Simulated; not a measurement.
# Si51Ge7B6 defect cell: relaxing cell and atoms, part 2 of 3

The task, for Si51Ge7B6 defect cell: 3 runs in a chain (relaxing cell and atoms).

DFT PBEsol, scalar-relativistic, plane waves, PAW, and further levels as typed in the inputs.

## 3. Relaxing cell and atoms: r2SCAN

Against the reference cell of the series, the lattice is replaced; atoms are rattled by 0.01 Å.

File input.yaml:

```yaml
crystal:
  lattice:
    - [10.8884, 0.0, 0.0]
    - [0.0, 10.8884, 0.0]
    - [0.0, 0.0, 10.8884]
  atoms:
    - { symbol: B, position: [0.5004052271, 0.499696126, 0.0022324411] }
    - { symbol: B, position: [0.7497684764, 0.5001006666, 0.2514533642] }
    - { symbol: B, position: [0.1241649532, 0.3744566358, 0.8751722964] }
    - { symbol: B, position: [0.3746970446, 0.1239045547, 0.3748118397] }
    - { symbol: B, position: [0.3746704484, 0.8755542335, 0.6234710439] }
    - { symbol: B, position: [-0.0006430504, 0.2510574474, 0.2517057887] }
    - { symbol: Ge, position: [-0.0013878803, 0.0005922335, 0.4990994013] }
    - { symbol: Ge, position: [0.8742130587, 0.3741992587, 0.1246119651] }
    - { symbol: Ge, position: [0.7509151389, 0.7506542938, 5.43186e-05] }
    - { symbol: Ge, position: [0.1246663322, 0.3750030205, 0.3749027126] }
    - { symbol: Ge, position: [0.500728347, -0.0005800408, 0.4999943105] }
    - { symbol: Ge, position: [0.1249071786, 0.1249519597, 0.1252288836] }
    - { symbol: Ge, position: [0.7501815327, 0.2512259364, 0.4999202127] }
    - { symbol: Si, position: [0.0014341247, -0.000280898, -0.0004387526] }
    - { symbol: Si, position: [0.2500925188, 0.0003264377, 0.2502476143] }
    - { symbol: Si, position: [0.2511865503, 0.2510463824, 0.0004540983] }
    - { symbol: Si, position: [0.3746911059, 0.3749075949, 0.1262980769] }
    - { symbol: Si, position: [0.0002032017, 0.2487961747, 0.7493666974] }
    - { symbol: Si, position: [0.2494696069, 0.0010581947, 0.7499015797] }
    - { symbol: Si, position: [0.2520757015, 0.250603045, 0.5001146237] }
    - { symbol: Si, position: [0.1245998458, 0.1258928578, 0.6247789288] }
    - { symbol: Si, position: [0.3742431179, 0.125521778, 0.8750117173] }
    - { symbol: Si, position: [0.3760920436, 0.3749324113, 0.622373638] }
    - { symbol: Si, position: [0.0007249609, 0.4982754667, 0.0014132068] }
    - { symbol: Si, position: [0.001672757, 0.7496078107, 0.2489303278] }
    - { symbol: Si, position: [0.2487169152, 0.5008014535, 0.2498143729] }
    - { symbol: Si, position: [0.2494504611, 0.7497764413, 0.0019181098] }
    - { symbol: Si, position: [0.1253186137, 0.625684882, 0.1257135186] }
    - { symbol: Si, position: [0.1259353267, 0.8759747543, 0.3743475015] }
    - { symbol: Si, position: [0.3748023697, 0.6243013112, 0.3743468616] }
    - { symbol: Si, position: [0.3760483705, 0.8745391834, 0.1249273067] }
    - { symbol: Si, position: [-0.0006362977, 0.4994550138, 0.5007239245] }
    - { symbol: Si, position: [-0.0004090867, 0.7495572167, 0.7504532876] }
    - { symbol: Si, position: [0.2504596519, 0.5007277677, 0.7501568315] }
    - { symbol: Si, position: [0.2483893493, 0.7505788697, 0.5004576698] }
    - { symbol: Si, position: [0.1259350663, 0.624222596, 0.6273151314] }
    - { symbol: Si, position: [0.123868166, 0.8756676401, 0.8750422057] }
    - { symbol: Si, position: [0.3745526132, 0.625749543, 0.8747415322] }
    - { symbol: Si, position: [0.4978549449, -0.0010720385, 0.0004203171] }
    - { symbol: Si, position: [0.5020553668, 0.2486395988, 0.2499844373] }
    - { symbol: Si, position: [0.7513323661, 0.0005573549, 0.2496550266] }
    - { symbol: Si, position: [0.7486940923, 0.2483641754, -0.0006868831] }
    - { symbol: Si, position: [0.6246616495, 0.1229343906, 0.1234445143] }
    - { symbol: Si, position: [0.6252788734, 0.3746243779, 0.3743067571] }
    - { symbol: Si, position: [0.8746257309, 0.1242536784, 0.3758518388] }
    - { symbol: Si, position: [0.5015061479, 0.2519044263, 0.7506518844] }
    - { symbol: Si, position: [0.7506861914, 0.0013437194, 0.7515966063] }
    - { symbol: Si, position: [0.6263456567, 0.1261133715, 0.6244171297] }
    - { symbol: Si, position: [0.6235308232, 0.3758055847, 0.8749138235] }
    - { symbol: Si, position: [0.8749488712, 0.1241831484, 0.873805195] }
    - { symbol: Si, position: [0.8762877619, 0.3754271527, 0.6240218649] }
    - { symbol: Si, position: [0.5003585656, 0.7502806658, 0.2504792711] }
    - { symbol: Si, position: [0.6270510551, 0.6249681293, 0.1238247831] }
    - { symbol: Si, position: [0.6250335611, 0.8744063806, 0.3755038094] }
    - { symbol: Si, position: [0.875193364, 0.6253182302, 0.3744792153] }
    - { symbol: Si, position: [0.8753799262, 0.8745313765, 0.1254750554] }
    - { symbol: Si, position: [0.4997235543, 0.4989728459, 0.5004578484] }
    - { symbol: Si, position: [0.4993515173, 0.7513260728, 0.7504068148] }
    - { symbol: Si, position: [0.7504295445, 0.5000930759, 0.7499454906] }
    - { symbol: Si, position: [0.7478080363, 0.7511224519, 0.4992524962] }
    - { symbol: Si, position: [0.6258782391, 0.6244135864, 0.6248685515] }
    - { symbol: Si, position: [0.6247941021, 0.8740462371, 0.8748423009] }
    - { symbol: Si, position: [0.8754374804, 0.6246196151, 0.873839055] }
    - { symbol: Si, position: [0.8744735539, 0.8752294344, 0.6260536002] }
scf:
  occupations: { method: gaussian, width: 0.1 }
output:
  forces: true
  stress: false
  eigenvalues: true
hamiltonian:
  xc: r2scan
relax:
  f_tol: 0.01
  max_steps: 80
  cell: { stress_tol: 0.05, fix: [shape] }
kpoints:
  mp_grid: { grid: [2, 2, 2], shift: [0.5, 0.5, 0.5] }
```

Command:

```bash
$ dft run input.yaml --threads 8 --pin off --max-ram 16384MiB --backend cpu --events-out ev --progress --plain --runs-dir out
```

Output:

```text
Warning: RAYON_NUM_THREADS=8 ignored (pool sized by the plan → 8); use --threads N
Engine: dft, aarch64-unknown-linux-gnu
Pseudopotentials: kind: paw
Pseudopotential: B, paw, valence charge 3, recommended cutoff 500 eV (meta_gga), B.paw
Pseudopotential: Ge, paw, valence charge 14, recommended cutoff 500 eV (meta_gga), Ge.paw
Pseudopotential: Si, paw, valence charge 4, recommended cutoff 500 eV (meta_gga), Si.paw
Functional definition: r2SCAN
  parameter k0 = 0.174
  parameter k1 = 0.065
  parameter a1 = 4.9479
  exchange = r2scan_x(k0 = k0, k1 = k1, a1 = a1)
  correlation = r2scan_c
Crystal: 64 atoms, lattice volume = 1290.899 Å³
Basis set: ecut = 500 eV, 32795 PW (Γ), exchange–correlation on 320×320×320 points (64 copies of the dense FFT grid, shifted against one another)
Bands: 224, of which v1, the nominal top of the filled ones, is band 160 counted from 1 (159 counted from 0)
Symmetry: 1 space group operations
Space group: P1 (ITA 1), of the structure as read, at distance tolerance 1.1e-4 Å
k-points: 4 of 8 (time reversal used)
Non-local potential: B, projectors of the file, l = 0: 2, l = 1: 2, l = 2: 1
Non-local potential: Ge, projectors of the file, l = 0: 2, l = 1: 2, l = 2: 3, l = 3: 1
Non-local potential: Si, projectors of the file, l = 0: 2, l = 1: 2, l = 2: 2
PAW form: soft (Blöchl's): semilocal exchange-correlation on the pseudo side does not see the compensation charge
PAW frozen core: B, regenerated for the run's functional (the file was generated under x = pbe(κ = 0.804, μ = 0.2195149727645171), c = pbe(β = 0.06672455060314922))
PAW frozen core: Ge, regenerated for the run's functional (the file was generated under x = pbe(κ = 0.804, μ = 0.2195149727645171), c = pbe(β = 0.06672455060314922))
PAW frozen core: Si, regenerated for the run's functional (the file was generated under x = pbe(κ = 0.804, μ = 0.2195149727645171), c = pbe(β = 0.06672455060314922))
PAW one-centre angular grid: B, 302 points (default); XC on 160 Gauss nodes
PAW one-centre angular grid: Ge, 590 points (default); XC on 160 Gauss nodes
PAW one-centre angular grid: Si, 302 points (default); XC on 160 Gauss nodes
Initial density: superposition of atomic densities (neutral atoms: chi_scale 0, normalization atom), corrected by the library's trained network
Initial wavefunctions: pseudopotential atomic-orbital guess
Functional: x = r2scan, c = r2scan; τ floored in thin density (d = 2e-4 eV/Å³)
SCF iter   1: F=—  HF=-63637.752191 eV  |F-HF|=—  |Δ(HF+E_count)|=         —  Δρ=4.87e-3  dr2=6.44e-1  dr2_τ=4.51e-1  ethr=1.77e-3  ⟨swp⟩=6.0  Hψ=3981  notcnv=0  defer=126
preconditioner: auto → Kerker (q_TF=auto, 2.162 Å⁻¹)  [metal: Δε(μ)=0.031 eV  Ē_g=8.268 eV  σ=0.100 eV  W_gap=0.17  n_scr=250 (ndim 8)  ℏωp=16.3 eV  f_vac=0.000  D(μ)=18.69/eV (n_scr^D=80)]
SCF iter   2: F=—  HF=-63638.064532 eV  |F-HF|=—  |Δ(HF+E_count)|=   3.12e-1  Δρ=2.68e-3  dr2=1.94e-1  dr2_τ=8.16e-4  ethr=2.01e-4  ⟨swp⟩=2.0  Hψ=1700  notcnv=0  defer=228
SCF iter   3: F=—  HF=-63638.029158 eV  |F-HF|=—  |Δ(HF+E_count)|=   3.54e-2  Δρ=1.15e-3  dr2=2.73e-2  dr2_τ=2.60e-4  ethr=6.07e-5  ⟨swp⟩=2.0  Hψ=1310  notcnv=0  defer=228
SCF iter   4: F=—  HF=-63638.020474 eV  |F-HF|=—  |Δ(HF+E_count)|=   8.68e-3  Δρ=3.59e-4  dr2=3.47e-3  dr2_τ=2.93e-5  ethr=8.54e-6  ⟨swp⟩=2.0  Hψ=1310  notcnv=0  defer=228
SCF iter   5: F=—  HF=-63638.020305 eV  |F-HF|=—  |Δ(HF+E_count)|=   1.69e-4  Δρ=1.04e-4  dr2=4.04e-4  dr2_τ=2.42e-6  ethr=1.08e-6  ⟨swp⟩=2.0  Hψ=952  notcnv=0  defer=228
SCF iter   6: F=—  HF=-63638.020350 eV  |F-HF|=—  |Δ(HF+E_count)|=   4.53e-5  Δρ=3.86e-5  dr2=4.95e-5  dr2_τ=5.89e-7  ethr=1.26e-7  ⟨swp⟩=2.0  Hψ=1238  notcnv=0  defer=228
SCF iter   7: F=—  HF=-63638.020292 eV  |F-HF|=—  |Δ(HF+E_count)|=   5.78e-5  Δρ=1.86e-5  dr2=1.05e-5  dr2_τ=5.34e-8  ethr=1.55e-8  ⟨swp⟩=2.2  Hψ=1357  notcnv=0  defer=228
SCF iter   8: F=—  HF=-63638.020289 eV  |F-HF|=—  |Δ(HF+E_count)|=   2.96e-6  Δρ=8.04e-6  dr2=3.31e-6  dr2_τ=1.64e-8  ethr=3.27e-9  ⟨swp⟩=2.0  Hψ=1305  notcnv=0  defer=228
[... 127 lines left out ...]
    - { symbol: Ge, position: [0.7510106292146191, 0.2530091545875455, 0.4956532711139325] }
    - { symbol: Si, position: [0.003947985556930292, 0.0035075515840733568, 0.0016240614289584863] }
    - { symbol: Si, position: [0.26235202410398695, 0.017080557994779737, 0.26307386651597003] }
    - { symbol: Si, position: [0.23922055426460806, 0.26758197440396725, -0.011323432430605823] }
    - { symbol: Si, position: [0.3877878150248794, 0.38384990378662665, 0.1112415314156419] }
    - { symbol: Si, position: [0.01915919613456798, 0.263762742790302, 0.763633802363289] }
    - { symbol: Si, position: [0.26418086609920854, -0.013222261953951603, 0.7357864468444327] }
    - { symbol: Si, position: [0.2643052236264267, 0.2353449489702696, 0.4864874123699681] }
    - { symbol: Si, position: [0.13350355000714517, 0.12922702916917356, 0.6281833897969652] }
    - { symbol: Si, position: [0.3673058859892539, 0.12689622154335167, 0.8739605404569637] }
    - { symbol: Si, position: [0.36981525965964046, 0.37350732908586637, 0.6237234616052773] }
    - { symbol: Si, position: [0.012751655838313095, 0.4821696908222263, -0.009419975460104202] }
    - { symbol: Si, position: [-0.0002779219836548496, 0.7448884772480296, 0.2523770665501695] }
    - { symbol: Si, position: [0.2539098831866815, 0.4970011359449247, 0.24727815586634455] }
    - { symbol: Si, position: [0.2557764042101855, 0.7467740104431707, -0.00045400110537780706] }
    - { symbol: Si, position: [0.1239836210056481, 0.6201583432948807, 0.12098155780043542] }
    - { symbol: Si, position: [0.13317442426997053, 0.8740761954140313, 0.3754522869515234] }
    - { symbol: Si, position: [0.37297036808904427, 0.6283057726031768, 0.3777668172410762] }
    - { symbol: Si, position: [0.37428941981667413, 0.8772579912272771, 0.1303091003879203] }
    - { symbol: Si, position: [-0.0019718510414014215, 0.5014714636334562, 0.4957603285541124] }
    - { symbol: Si, position: [0.0016016966468225086, 0.748886131426335, 0.749834116313177] }
    - { symbol: Si, position: [0.24107014584337985, 0.4873103147436709, 0.767185331146133] }
    - { symbol: Si, position: [0.26288466810179323, 0.7622105761896008, 0.5166656698442924] }
    - { symbol: Si, position: [0.1308535860889327, 0.6217499922895234, 0.6264417659148618] }
    - { symbol: Si, position: [0.130796921306009, 0.876098321431348, 0.8734133751884292] }
    - { symbol: Si, position: [0.3892492909675918, 0.6099760313266102, 0.8866282140073836] }
    - { symbol: Si, position: [0.49710982473319926, 0.0020289548029033422, -0.0009398200542934227] }
    - { symbol: Si, position: [0.48602402203065365, 0.24301910440107388, 0.2605839578191078] }
    - { symbol: Si, position: [0.7514113354910973, 0.003534238464774984, 0.2513340099676688] }
    - { symbol: Si, position: [0.7481070291806496, 0.2555036480411482, 0.003538532664181481] }
    - { symbol: Si, position: [0.6209044627284777, 0.12846035823595867, 0.12820761795742436] }
    - { symbol: Si, position: [0.6320137782839412, 0.3857638270292148, 0.3567687044316506] }
    - { symbol: Si, position: [0.8875097564037256, 0.14078048921321498, 0.3573570396857781] }
    - { symbol: Si, position: [0.5005245698616116, 0.2540541231749349, 0.7541642087367776] }
    - { symbol: Si, position: [0.7489591172448521, 0.0017805330443338818, 0.7492167381418615] }
    - { symbol: Si, position: [0.6188187209784292, 0.12474325576588878, 0.621923990887146] }
    - { symbol: Si, position: [0.6120639855678185, 0.38908355707230097, 0.8923417240527373] }
    - { symbol: Si, position: [0.8777648951801426, 0.13186469721046942, 0.8747761486800245] }
    - { symbol: Si, position: [0.8793948089112792, 0.3761138305815595, 0.631649205409812] }
    - { symbol: Si, position: [0.5057885613114281, 0.7427848745324495, 0.24509800734042045] }
    - { symbol: Si, position: [0.6240892957461827, 0.5924352420502205, 0.12637776056690697] }
    - { symbol: Si, position: [0.6207043430496177, 0.8773495884238112, 0.3754105499645544] }
    - { symbol: Si, position: [0.8577583568022271, 0.6084323435809214, 0.3581113730335566] }
    - { symbol: Si, position: [0.8758221894195327, 0.8742006355353797, 0.12515879565482094] }
    - { symbol: Si, position: [0.5015432722828712, 0.497745453278315, 0.4982267067980219] }
    - { symbol: Si, position: [0.4811441509704331, 0.7592816415877939, 0.7393229120093039] }
    - { symbol: Si, position: [0.7442107971619392, 0.5000076107433972, 0.7539554553579185] }
    - { symbol: Si, position: [0.7485549902334807, 0.7460445610126225, 0.49468487946324063] }
    - { symbol: Si, position: [0.6200846876936761, 0.6289306228607799, 0.6267321543496537] }
    - { symbol: Si, position: [0.6190155248140077, 0.8721487027928405, 0.8712308296984443] }
    - { symbol: Si, position: [0.8803722187357128, 0.6179345531051083, 0.877609781491963] }
    - { symbol: Si, position: [0.8731949393329538, 0.8728592559143619, 0.6224570145068387] }
```

It took 16 min on 8 threads of Arm Neoverse N1, shared host; peak memory 7.8 GiB.

Relaxation path:

| step | energy from step 1 (eV/cell) | largest force component (eV/Å) | pressure (GPa) | volume (Å³) |
| --- | --- | --- | --- | --- |
| 1 | 0.0000 | 2.4306 | -3.79 | 1290.90 |
| 2 | -6.4046 | 1.2971 | -1.39 | 1231.42 |
| 3 | -7.7978 | 0.6484 | 1.10 | 1189.70 |
| 4 | -7.9648 | 0.6921 | 0.22 | 1200.08 |
| 5 | -8.1463 | 0.0997 | -0.11 | 1204.58 |
| 6 | -8.1544 | 0.0284 | 0.00 | 1203.20 |
| 7 | -8.1554 | 0.0039 | 0.00 | 1203.19 |
| 8 | -8.1472 | 0.0039 | 0.00 | 1203.19 |

Step 1 is the start. Step 8 repeats the geometry before it on a plane-wave basis chosen anew for that cell, so its energy need not be comparable with the rows above.

|  | before | after | change |
| --- | --- | --- | --- |
| a (Å) | 10.888 | 10.636 | -2.3 % |
| b (Å) | 10.888 | 10.636 | -2.3 % |
| c (Å) | 10.888 | 10.636 | -2.3 % |
| volume (Å³/atom) | 20.17 | 18.80 | -6.8 % |
| shortest distance (Å) | 2.322 | 2.019 | -13.0 % |
| space group (0.01 Å) | P1 | P1 | same |

(Continued in part 3 of 3.)
